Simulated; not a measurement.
# AlBW: one candidate of a structure search, part 3 of 3

Where does this trial cell of AlBW go when cell and atoms are let free?

DFT PBE, scalar-relativistic, plane waves, PAW.

**4. Relaxation on the finer mesh**

The end of the coarse run is made exact in the group found at a tolerance of 0.06 Å and reduced to its primitive cell.

input.yaml

```yaml
crystal:
  lattice:
    - [2.5843864283, 0.0, 0.0]
    - [0.0, 4.1189194661, 0.0]
    - [0.0, 0.0, 4.6791923407]
  atoms:
    - { symbol: Al, position: [0.0, 0.5, 0.5] }
    - { symbol: B, position: [0.0, 0.0, 0.5] }
    - { symbol: W, position: [0.5, 0.5, 0.0] }
basis:
  ecutwfc: 420
kpoints:
  mp_grid: { grid: [18, 12, 10] }
hamiltonian:
  xc: pbe
scf:
  occupations: { method: gaussian, width: 0.1 }
output:
  forces: true
  stress: true
  eigenvalues: true
relax:
  adjacent_minimum: "off"
  f_tol: 0.01
  max_steps: 80
  cell: { stress_tol: 0.05 }
```

Run with:

```bash
dft run input.yaml --threads 1 --pin off --max-ram 2560MiB --backend cpu --events-out ev --progress --plain --runs-dir out
```

The log of the run:

```text
Warning: RAYON_NUM_THREADS=1 ignored (pool sized by the plan → 1); use --threads N
Engine: dft, x86_64-unknown-linux-gnu
Pseudopotentials: kind: paw
Pseudopotential: Al, paw, valence charge 3, recommended cutoff 420 eV (normal), Al.paw
Pseudopotential: B, paw, valence charge 3, recommended cutoff 420 eV (normal), B.paw
Pseudopotential: W, paw, valence charge 14, recommended cutoff 420 eV (normal), W.paw
Functional definition: PBE
  parameter kappa = 0.804
  parameter beta = 0.06672455060314922
  exchange = pbe_x(kappa = kappa, mu = beta*pi^2/3)
  correlation = pbe_c(beta = beta)
Crystal: 3 atoms, lattice volume = 49.809 Å³
Basis set: ecut = 420 eV, 975 PW (Γ), exchange–correlation on 36×60×64 points (8 copies of the dense FFT grid, shifted against one another)
Bands: 14, of which v1, the nominal top of the filled ones, is band 10 counted from 1 (9 counted from 0)
Symmetry: 8 space group operations
Space group: Pmmm (ITA 47), of the structure as read, at distance tolerance 3.7e-5 Å
k-points: 420 of 2160
Non-local potential: Al, projectors of the file, l = 0: 2, l = 1: 2, l = 2: 1
Non-local potential: B, projectors of the file, l = 0: 2, l = 1: 2, l = 2: 1
Non-local potential: W, projectors of the file, l = 0: 3, l = 1: 2, l = 2: 2, l = 3: 1
PAW form: soft (Blöchl's): semilocal exchange-correlation on the pseudo side does not see the compensation charge
PAW one-centre angular grid: Al, 110 points (default); XC on 64 Gauss nodes
PAW one-centre angular grid: B, 110 points (default); XC on 64 Gauss nodes
PAW one-centre angular grid: W, 590 points (default); XC on 64 Gauss nodes
Initial density: superposition of atomic densities (neutral atoms: chi_scale 0, normalization atom), corrected by the library's trained network
Initial wavefunctions: pseudopotential atomic-orbital guess
Functional: x = pbe(κ = 0.804, μ = 0.2195149727645171), c = pbe(β = 0.06672455060314922)
SCF iter   1: F=—  HF=-11072.717314 eV  |F-HF|=—  |Δ(HF+E_count)|=         —  Δρ=8.96e-3  dr2=5.30e-2  ethr=1.77e-3  ⟨swp⟩=5.1  Hψ=33465  notcnv=0
preconditioner: auto → none  [metal: Δε(μ)=0.002 eV  Ē_g=5.181 eV  σ=0.100 eV  W_gap=0.01  n_scr=8 (ndim 8)  ℏωp=18.2 eV  f_vac=0.000  D(μ)=2.67/eV (n_scr^D=26)  sad-step TF]
SCF iter   2: F=—  HF=-11072.712800 eV  |F-HF|=—  |Δ(HF+E_count)|=   4.51e-3  Δρ=5.55e-3  dr2=2.69e-2  ethr=2.65e-4  ⟨swp⟩=1.0  Hψ=9240  notcnv=0
SCF iter   3: F=—  HF=-11072.708717 eV  |F-HF|=—  |Δ(HF+E_count)|=   4.08e-3  Δρ=6.74e-4  dr2=2.52e-4  ethr=1.35e-4  ⟨swp⟩=2.2  Hψ=8149  notcnv=0
SCF iter   4: F=—  HF=-11072.708730 eV  |F-HF|=—  |Δ(HF+E_count)|=   1.35e-5  Δρ=1.82e-4  dr2=1.13e-5  ethr=1.26e-6  ⟨swp⟩=2.4  Hψ=8196  notcnv=0
SCF iter   5: F=—  HF=-11072.708726 eV  |F-HF|=—  |Δ(HF+E_count)|=   4.41e-6  Δρ=4.10e-5  dr2=7.69e-7  ethr=5.63e-8  ⟨swp⟩=2.2  Hψ=8494  notcnv=0
SCF iter   6: F=-11072.708726 eV  HF=-11072.708726 eV  |F-HF|=1.83e-9  |Δ(HF+E_count)|=   5.32e-8  Δρ=6.64e-6  dr2=1.88e-8  ethr=5.00e-10  ⟨swp⟩=6.0  Hψ=27219  notcnv=0
SCF 1 converged in 6 iterations: F = -11072.708726 eV  dr2 = 1.88e-8
relax step   1: F+E_penalty+E_count = -11072.70872563 eV  Δ(F+E_penalty+E_count) = +0.000e0 eV  max|allowed force component| = 4.207e-30 eV/Å  Δτ_max = 0.0000 Å  P = +0.564 GPa  Ω = 49.809 Å³  (6 SCF iters, dr2 threshold 1.00e-7 eV, accepted)
Crystal: 3 atoms, lattice volume = 49.879 Å³
Basis set: ecut = 420 eV, 983 PW (Γ), exchange–correlation on 36×60×64 points (8 copies of the dense FFT grid, shifted against one another)
Initial density: handed on by an earlier stage of this run
Initial wavefunctions: those handed on with the density
iter 1 solved again at ethr=1.31e-5 eV; its pass at ethr=3.10e-3 eV (dr2=2.62e-3 eV) is discarded
SCF iter   1: F=—  HF=-11072.713671 eV  |F-HF|=—  |Δ(HF+E_count)|=         —  Δρ=1.78e-3  dr2=2.96e-3  ethr=1.31e-5  ⟨swp⟩=1.9  Hψ=37249  notcnv=0
preconditioner: auto → none  [metal: Δε(μ)=0.003 eV  Ē_g=5.148 eV  σ=0.100 eV  W_gap=0.02  n_scr=8 (ndim 8)  ℏωp=18.2 eV  f_vac=0.000  D(μ)=2.82/eV (n_scr^D=34)]
SCF iter   2: F=—  HF=-11072.713086 eV  |F-HF|=—  |Δ(HF+E_count)|=   5.86e-4  Δρ=4.75e-4  dr2=1.50e-4  ethr=1.31e-5  ⟨swp⟩=1.8  Hψ=6984  notcnv=0
SCF iter   3: F=—  HF=-11072.713057 eV  |F-HF|=—  |Δ(HF+E_count)|=   2.85e-5  Δρ=1.26e-4  dr2=4.89e-6  ethr=7.51e-7  ⟨swp⟩=1.3  Hψ=6391  notcnv=0
SCF iter   4: F=—  HF=-11072.713058 eV  |F-HF|=—  |Δ(HF+E_count)|=   1.28e-6  Δρ=4.18e-5  dr2=6.44e-7  ethr=2.45e-8  ⟨swp⟩=2.3  Hψ=8829  notcnv=0
iter 5 did not close the SCF: its close was put off for the readings that it lacked (scf_convergence_deferred on its scf_iter line)
SCF iter   5: F=-11072.713059 eV  HF=-11072.713059 eV  |F-HF|=9.05e-9  |Δ(HF+E_count)|=   1.23e-7  Δρ=9.58e-6  dr2=2.58e-8  ethr=3.22e-9  ⟨swp⟩=2.4  Hψ=8257  notcnv=0
SCF iter   6: F=-11072.713059 eV  HF=-11072.713059 eV  |F-HF|=1.02e-10  |Δ(HF+E_count)|=   1.40e-8  Δρ=1.96e-6  dr2=1.13e-9  ethr=1.29e-10  ⟨swp⟩=2.0  Hψ=18878  notcnv=0
the search or the solves at the SCF's close seem to have found levels that the self-consistency loop had missed (the run counts 1). By its estimate they hold under 1e-12 electrons; where the run keeps them, the occupations were computed again with them
SCF 2 converged in 6 iterations: F = -11072.713059 eV  dr2 = 1.13e-9
relax step   2: F+E_penalty+E_count = -11072.71305860 eV  Δ(F+E_penalty+E_count) = -4.333e-3 eV  max|allowed force component| = 4.257e-30 eV/Å  Δτ_max = 0.0000 Å  P = +0.275 GPa  Ω = 49.879 Å³  energy of the carried Pulay correction = -3.454e-5 eV  (6 SCF iters, dr2 threshold 3.00e-7 eV, accepted)
Crystal: 3 atoms, lattice volume = 50.025 Å³
Basis set: ecut = 420 eV, 995 PW (Γ), exchange–correlation on 36×60×64 points (8 copies of the dense FFT grid, shifted against one another)
iter 1 solved again at ethr=6.25e-6 eV; its pass at ethr=3.10e-3 eV (dr2=1.25e-3 eV) is discarded
SCF iter   1: F=—  HF=-11072.713942 eV  |F-HF|=—  |Δ(HF+E_count)|=         —  Δρ=1.03e-3  dr2=1.27e-3  ethr=6.25e-6  ⟨swp⟩=2.1  Hψ=36949  notcnv=0
preconditioner: auto → none  [metal: Δε(μ)=0.005 eV  Ē_g=5.137 eV  σ=0.100 eV  W_gap=0.03  n_scr=8 (ndim 8)  ℏωp=18.2 eV  f_vac=0.000  D(μ)=2.83/eV (n_scr^D=34)]
SCF iter   2: F=—  HF=-11072.713747 eV  |F-HF|=—  |Δ(HF+E_count)|=   1.95e-4  Δρ=2.61e-4  dr2=5.73e-5  ethr=6.25e-6  ⟨swp⟩=1.2  Hψ=5977  notcnv=0
SCF iter   3: F=—  HF=-11072.713718 eV  |F-HF|=—  |Δ(HF+E_count)|=   2.89e-5  Δρ=7.37e-5  dr2=4.22e-6  ethr=2.87e-7  ⟨swp⟩=1.7  Hψ=7108  notcnv=0
iter 4 did not close the SCF: its close was put off for the readings that it lacked (scf_convergence_deferred on its scf_iter line)
SCF iter   4: F=-11072.713718 eV  HF=-11072.713717 eV  |F-HF|=5.27e-9  |Δ(HF+E_count)|=   4.30e-7  Δρ=1.99e-5  dr2=1.62e-7  ethr=2.11e-8  ⟨swp⟩=2.0  Hψ=7997  notcnv=0
iter 5 did not close the SCF: its close was put off for the readings that it lacked (scf_convergence_deferred on its scf_iter line)
SCF iter   5: F=-11072.713718 eV  HF=-11072.713718 eV  |F-HF|=3.15e-9  |Δ(HF+E_count)|=   4.12e-8  Δρ=6.68e-6  dr2=1.41e-8  ethr=8.09e-10  ⟨swp⟩=2.2  Hψ=8642  notcnv=0
SCF iter   6: F=-11072.713718 eV  HF=-11072.713718 eV  |F-HF|=9.64e-11  |Δ(HF+E_count)|=   6.71e-9  Δρ=1.04e-6  dr2=4.99e-10  ethr=7.04e-11  ⟨swp⟩=2.0  Hψ=17962  notcnv=0
SCF 3 converged in 6 iterations: F = -11072.713718 eV  dr2 = 4.99e-10
relax step   3: F+E_penalty+E_count = -11072.71371754 eV  Δ(F+E_penalty+E_count) = -6.589e-4 eV  max|allowed force component| = 2.484e-29 eV/Å  Δτ_max = 0.0000 Å  P = +0.041 GPa  Ω = 50.025 Å³  energy of the carried Pulay correction = -1.079e-4 eV  (6 SCF iters, dr2 threshold 3.00e-7 eV, accepted)
Crystal: 3 atoms, lattice volume = 50.060 Å³
iter 1 solved again at ethr=5.07e-7 eV; its pass at ethr=3.10e-3 eV (dr2=1.01e-4 eV) is discarded
SCF iter   1: F=—  HF=-11072.713785 eV  |F-HF|=—  |Δ(HF+E_count)|=         —  Δρ=2.98e-4  dr2=1.05e-4  ethr=5.07e-7  ⟨swp⟩=2.0  Hψ=36719  notcnv=0
preconditioner: auto → none  [metal: Δε(μ)=0.004 eV  Ē_g=5.136 eV  σ=0.100 eV  W_gap=0.02  n_scr=8 (ndim 8)  ℏωp=18.2 eV  f_vac=0.000  D(μ)=2.82/eV (n_scr^D=34)]
SCF iter   2: F=—  HF=-11072.713753 eV  |F-HF|=—  |Δ(HF+E_count)|=   3.23e-5  Δρ=8.58e-5  dr2=6.18e-6  ethr=5.07e-7  ⟨swp⟩=1.2  Hψ=5974  notcnv=0
SCF iter   3: F=—  HF=-11072.713751 eV  |F-HF|=—  |Δ(HF+E_count)|=   1.47e-6  Δρ=2.04e-5  dr2=3.03e-7  ethr=3.09e-8  ⟨swp⟩=1.4  Hψ=6642  notcnv=0
iter 4 did not close the SCF: its close was put off for the readings that it lacked (scf_convergence_deferred on its scf_iter line)
SCF iter   4: F=-11072.713751 eV  HF=-11072.713751 eV  |F-HF|=2.15e-9  |Δ(HF+E_count)|=   4.14e-8  Δρ=5.73e-6  dr2=1.10e-8  ethr=1.52e-9  ⟨swp⟩=1.9  Hψ=7799  notcnv=0
iter 5 did not close the SCF: its close was put off for the readings that it lacked (scf_convergence_deferred on its scf_iter line)
SCF iter   5: F=-11072.713751 eV  HF=-11072.713751 eV  |F-HF|=3.87e-10  |Δ(HF+E_count)|=   4.87e-9  Δρ=1.44e-6  dr2=1.16e-9  ethr=5.48e-11  ⟨swp⟩=2.0  Hψ=8666  notcnv=0
SCF iter   6: F=-11072.713751 eV  HF=-11072.713751 eV  |F-HF|=7.28e-12  |Δ(HF+E_count)|=  7.46e-11  Δρ=3.10e-7  dr2=4.41e-11  ethr=5.80e-12  ⟨swp⟩=1.3  Hψ=16060  notcnv=0
SCF 4 converged in 6 iterations: F = -11072.713751 eV  dr2 = 4.41e-11
relax step   4: F+E_penalty+E_count = -11072.71375102 eV  Δ(F+E_penalty+E_count) = -3.348e-5 eV  max|allowed force component| = 4.207e-30 eV/Å  Δτ_max = 0.0000 Å  P = +0.018 GPa  Ω = 50.060 Å³  energy of the carried Pulay correction = -1.271e-4 eV  (6 SCF iters, dr2 threshold 1.16e-7 eV, accepted)
Initial wavefunctions: pseudopotential atomic-orbital guess (no wavefunctions were taken with the density)
iter 1 solved again at ethr=2.57e-8 eV; its pass at ethr=3.10e-3 eV (dr2=5.14e-6 eV) is discarded
SCF iter   1: F=—  HF=-11072.713895 eV  |F-HF|=—  |Δ(HF+E_count)|=         —  Δρ=6.95e-5  dr2=1.28e-7  ethr=2.57e-8  ⟨swp⟩=3.3  Hψ=50748  notcnv=0
preconditioner: auto → none  [metal: Δε(μ)=0.004 eV  Ē_g=5.137 eV  σ=0.100 eV  W_gap=0.02  n_scr=8 (ndim 8)  ℏωp=18.2 eV  f_vac=0.000  D(μ)=2.82/eV (n_scr^D=34)]
SCF iter   2: F=—  HF=-11072.713890 eV  |F-HF|=—  |Δ(HF+E_count)|=   5.43e-6  Δρ=3.50e-5  dr2=4.60e-8  ethr=6.38e-10  ⟨swp⟩=2.0  Hψ=8452  notcnv=0
SCF iter   3: F=—  HF=-11072.713892 eV  |F-HF|=—  |Δ(HF+E_count)|=   2.76e-6  Δρ=1.62e-5  dr2=5.14e-9  ethr=2.30e-10  ⟨swp⟩=2.2  Hψ=8288  notcnv=0
SCF iter   4: F=—  HF=-11072.713893 eV  |F-HF|=—  |Δ(HF+E_count)|=   6.43e-7  Δρ=6.43e-6  dr2=1.03e-9  ethr=2.57e-11  ⟨swp⟩=2.2  Hψ=8325  notcnv=0
SCF iter   5: F=—  HF=-11072.713893 eV  |F-HF|=—  |Δ(HF+E_count)|=   1.14e-7  Δρ=1.39e-6  dr2=2.62e-10  ethr=5.16e-12  ⟨swp⟩=2.2  Hψ=8477  notcnv=0
SCF iter   6: F=—  HF=-11072.713893 eV  |F-HF|=—  |Δ(HF+E_count)|=   4.91e-9  Δρ=2.68e-7  dr2=4.91e-11  ethr=1.31e-12  ⟨swp⟩=1.0  Hψ=5898  notcnv=0
SCF iter   7: F=-11072.713893 eV  HF=-11072.713893 eV  |F-HF|=1.09e-11  |Δ(HF+E_count)|=  7.28e-11  Δρ=4.47e-8  dr2=1.92e-12  ethr=1.00e-12  ⟨swp⟩=5.7  Hψ=23412  notcnv=0
SCF 5 converged in 7 iterations: F = -11072.713893 eV  dr2 = 1.92e-12
relax step   5: F+E_penalty+E_count = -11072.71389306 eV  Δ(F+E_penalty+E_count) = -1.420e-4 eV  max|allowed force component| = 4.207e-30 eV/Å  Δτ_max = 0.0000 Å  P = +0.021 GPa  Ω = 50.060 Å³  stress off target by 2.86e-2 GPa  SCF on the basis re-selected at this cell (its energy is not comparable with the rows above)  (7 SCF iters)
basis re-selected at this cell: Δ(F+E_penalty+E_count) = -1.420e-4 eV, ΔP = +0.002 GPa vs the last step (what re-selecting the basis moved, of the pressure what is left beyond the Pulay correction that the steps carried, after the strain that the cell walked since its last selection, with what the two solves' SCF thresholds leave and, on support functions, any second-order correction that the steps lacked; it is no measure of the basis error at this ecutwfc). This SCF's stress stands 2.86e-2 GPa from its target on what of the cell is left free (relax.cell.stress_tol is 5.00e-2 GPa) and its largest allowed force component is 4.21e-30 eV/Å (relax.f_tol is 1.00e-2 eV/Å): within both
SCF converged after 7 iterations
Free energy (F): -11072.713893 eV
Harris-Foulkes:  -11072.713893 eV  (|F-HF|=1.09e-11)
Internal energy: -11072.699817 eV  (E = F + TS)
E sigma→0 (E₀):  -11072.706855 eV
Entropy (-TS):   -0.014076 eV (-4.692 meV/atom)
Fermi energy:    9.979429 eV
--- Per-component energies (eV) ---
  E_band       = -217.970113
  E_kinetic    = 510.313849
  E_local      = -1312.025135  (includes V_loc(G=0)·N_el)
  E_nonlocal   = 29.055296
  E_hartree    = 492.938818
  E_xc         = -333.551127
  E_vxc        = -298.899165  (∫ρ·V_xc dr)
  E_paw        = -9109.423421  (= ΣΔE_a)
  E_vpaw       = -132.292563  (= ΣTr[D̂ρ^β])
  E_aug_tail   = -0.000063  (compensation charges beyond the density's cutoff)
  E_ewald      = -1350.008035
  E_smearing   = -0.014076  (= −TS)
  E_closure    = 0.000000  (closes the sum)
  Σ components = -11072.713893   (vs F -11072.713893, Δ=0.00e0)
--- Forces (eV/Å), atoms counted from 1 ---
  atom   1  Al     0.00000000     0.00000000     0.00000000
  atom   2  B     -0.00000000     0.00000000     0.00000000
  atom   3  W     -0.00000000     0.00000000     0.00000000
  max |Σ_I F_I| component: 6.31e-30 eV/Å
--- Stress (GPa, compression-positive) ---
        0.028599       0.000000       0.000000
        0.000000       0.013392       0.000000
        0.000000       0.000000       0.019549
  P = ⅓ Tr σ = 0.0205 GPa (0.205 kbar)
--- Band table (eV; the first three rows and the last of 420) ---
  k-point 0: bands = ["-63.9804", "-28.3956", "-28.2240", "-27.4006", "-0.3034", "5.5745", "6.6721", "6.7852", "7.5974", "9.1215", "9.1730", "12.8048", "13.3496", "14.2264"]
  k-point 1: bands = ["-63.9804", "-28.3956", "-28.2245", "-27.4006", "-0.2389", "5.3994", "6.5790", "6.8481", "7.3986", "9.3648", "9.4412", "12.7870", "13.3509", "13.7532"]
  k-point 2: bands = ["-63.9803", "-28.3955", "-28.2257", "-27.4006", "-0.0555", "4.9149", "6.3748", "7.0151", "7.1942", "9.8572", "9.8651", "12.7418", "13.2345", "13.3542"]
  k-point 419: bands = ["-63.8684", "-28.7914", "-28.2459", "-28.0554", "4.7083", "5.7660", "6.9240", "7.0816", "8.4598", "9.3280", "10.3694", "11.6827", "11.7864", "11.8269"]
--- Relaxed structure (4 steps of the walk, 4 accepted, 1 SCFs on fresh bases) ---
  F+E_penalty+E_count = -11072.71389306 eV   max|allowed force component| = 4.207e-30 eV/Å   (the final SCF, on the basis selected at the relaxed cell)
  cell:  # Å, volume = 50.0600 Å³
    - [2.5961038615767684, 0.0, 0.0]
    - [0.0, 4.15658512940467, 0.0]
    - [0.0, 0.0, 4.639085218624993]
  atoms:
    - { symbol: Al, position: [1.552536419039336e-36, 0.5, 0.5] }
    - { symbol: B, position: [-7.762682095196678e-36, 0.0, 0.5] }
    - { symbol: W, position: [0.5, 0.5, 0.0] }
```

It took 86 s on 1 thread of AMD EPYC 7R43 (Zen 3), shared host; peak memory 0.61 GiB.

Relaxation path:

| step | energy from step 1 (eV/cell) | largest force component (eV/Å) | pressure (GPa) | volume (Å³) |
| --- | --- | --- | --- | --- |
| 1 | 0.0000 | 0.0000 | 0.56 | 49.81 |
| 2 | -0.0043 | 0.0000 | 0.27 | 49.88 |
| 3 | -0.0050 | 0.0000 | 0.04 | 50.02 |
| 4 | -0.0050 | 0.0000 | 0.02 | 50.06 |
| 5 | -0.0052 | 0.0000 | 0.02 | 50.06 |

Step 1 is the start. Step 5 repeats the geometry before it on a plane-wave basis chosen anew for that cell, so its energy need not be comparable with the rows above.

|  | before | after | change |
| --- | --- | --- | --- |
| a (Å) | 2.584 | 2.596 | +0.5 % |
| b (Å) | 4.119 | 4.157 | +0.9 % |
| c (Å) | 4.679 | 4.639 | -0.9 % |
| volume (Å³/atom) | 16.60 | 16.69 | +0.5 % |
| shortest distance (Å) | 2.059 | 2.078 | +0.9 % |
| space group (0.01 Å) | Pmmm | Pmmm | same |

The run keeps the 8 symmetry operations of the start, so it could not have lowered the symmetry.

**5. Results**

This closing draws on all 3 parts. Changes of volume or cell count from the first structure of part 1.

| quantity | value |
| --- | --- |
| symmetry at the end (tolerance 0.05 Å) | space group Pmmm (No. 47) |
| conventional cell | a = 2.596 Å, b = 4.157 Å, c = 4.639 Å, α = 90.00°, β = 90.00°, γ = 90.00° |
| volume | 16.69 Å³/atom |
| energy over the elements | +1.85 eV/atom |
| gap on the mesh | none (metal) |

What this shows: The space group Pmmm (No. 47) is kept, and the volume per atom grows by 26.1 % from the first guess. The formation energy is positive, so the separate elements lie lower. No finished test with a distortion of lower symmetry is shown, so the end may be a saddle point. The runs treat W without spin-orbit coupling.
